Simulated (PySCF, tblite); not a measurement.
# C₂H₈GeOSSi: geometry, infrared bands and NMR shifts

Aim: predict the infrared bands and NMR shifts of C₂H₈GeOSSi (`C[C](=O)[GeH2][S][SiH3]`).

Computed with tblite 0.8.0 and PySCF 2.14.0, with density-fitted response routines of our own, on a single molecule in the gas phase. Atoms are numbered from 0 throughout.

## Step 1: The starting structure

14 atoms, charge 0, multiplicity 1; geometry from: force field or distance geometry start.

Bonds of the start (Å): C0–C1 1.47, C1–O2 1.21, C1–Ge3 1.92, Ge3–S4 2.24, S4–Si5 2.15, C0–H6 1.10, C0–H7 1.10, C0–H8 1.11, Ge3–H9 1.55, Ge3–H10 1.53, Si5–H11 1.46, Si5–H12 1.47, Si5–H13 1.49.

## Step 2: Relaxing the molecule with GFN2-xTB

The job: settings as JSON, then the geometry in Å.

```
{"job": {"kind": "relax", "xc": "GFN2-xTB", "basis": "xTB"}, "charge": 0, "multiplicity": 1}
C     -2.794000    -0.044800    -0.338300
C     -1.761200     0.987500    -0.184100
O     -2.060400     2.071200     0.273800
Ge     0.090400     0.731300    -0.625200
S      1.214600     0.793300     1.316700
Si     3.146400    -0.052400     0.919400
H     -2.606800    -0.956900     0.240100
H     -3.028600    -0.277700    -1.388100
H     -3.729400     0.383600     0.088400
H      0.540200     1.944300    -1.477200
H      0.353200    -0.615500    -1.311900
H      3.657800    -0.573600     2.188800
H      2.943700    -1.113700    -0.070700
H      4.033400     1.003000     0.346000
```

Command:

```
$ OMP_NUM_THREADS=1 python probes_run.py task.json out
```

The driver reads the jobs from task.json and runs them one after another.

**Question.** This job is followed by: GFN2-xTB harmonic vibrations, gas phase; GIAO PBE0/pcSseg-1 NMR shielding, non-relativistic, gas phase. Predict these results of the whole session: strongest single infrared mode (GFN2-xTB); zero-point energy (GFN2-xTB); 13C shifts against TMS (PBE0/pcSseg-1); 1H shifts against TMS (PBE0/pcSseg-1, means over atoms taken as alike); 17O shifts against H2O (PBE0/pcSseg-1); 73Ge shifts against GeMe4 (PBE0/pcSseg-1); 33S shifts against CS2 (PBE0/pcSseg-1); 29Si shifts against TMS (PBE0/pcSseg-1).

**Answer**, as computed:

```
                                                              quantity                  value
                             strongest single infrared mode (GFN2-xTB)  1889 cm⁻¹, 492 km/mol
                                          zero-point energy (GFN2-xTB)          53.2 kcal/mol
                                13C shifts against TMS (PBE0/pcSseg-1)        229.5, 39.9 ppm
1H shifts against TMS (PBE0/pcSseg-1, means over atoms taken as alike)   4.89, 4.69, 2.70 ppm
                                17O shifts against H2O (PBE0/pcSseg-1)              800.9 ppm
                             73Ge shifts against GeMe4 (PBE0/pcSseg-1)               -146 ppm
                                33S shifts against CS2 (PBE0/pcSseg-1)               -337 ppm
                               29Si shifts against TMS (PBE0/pcSseg-1)              -55.5 ppm
```

**Reading.** Over 167 steps the energy fell by 0.348 eV; of the close pairs, C1–Ge3 changed most, 1.921 to 2.026 Å. No mode is imaginary among the 36: a minimum at this level. The strongest single mode, at 1889 cm⁻¹, moves mainly H9. Unscaled tight-binding wavenumbers are off by several per cent, some by more. Its intensities can rank the bands wrongly. At PBE0/pcSseg-1: The largest span, 1512 ppm, is at O2, where the paramagnetic term is -863 ppm. Spin-orbit coupling is left out, which matters for shieldings and couplings at and beside the heavy atoms.

Wall time with 14 atoms in the input: PBE0/pcSseg-1 NMR shielding in PySCF, 52 s, on one thread of Arm Neoverse N1. The hosts were shared with other jobs.
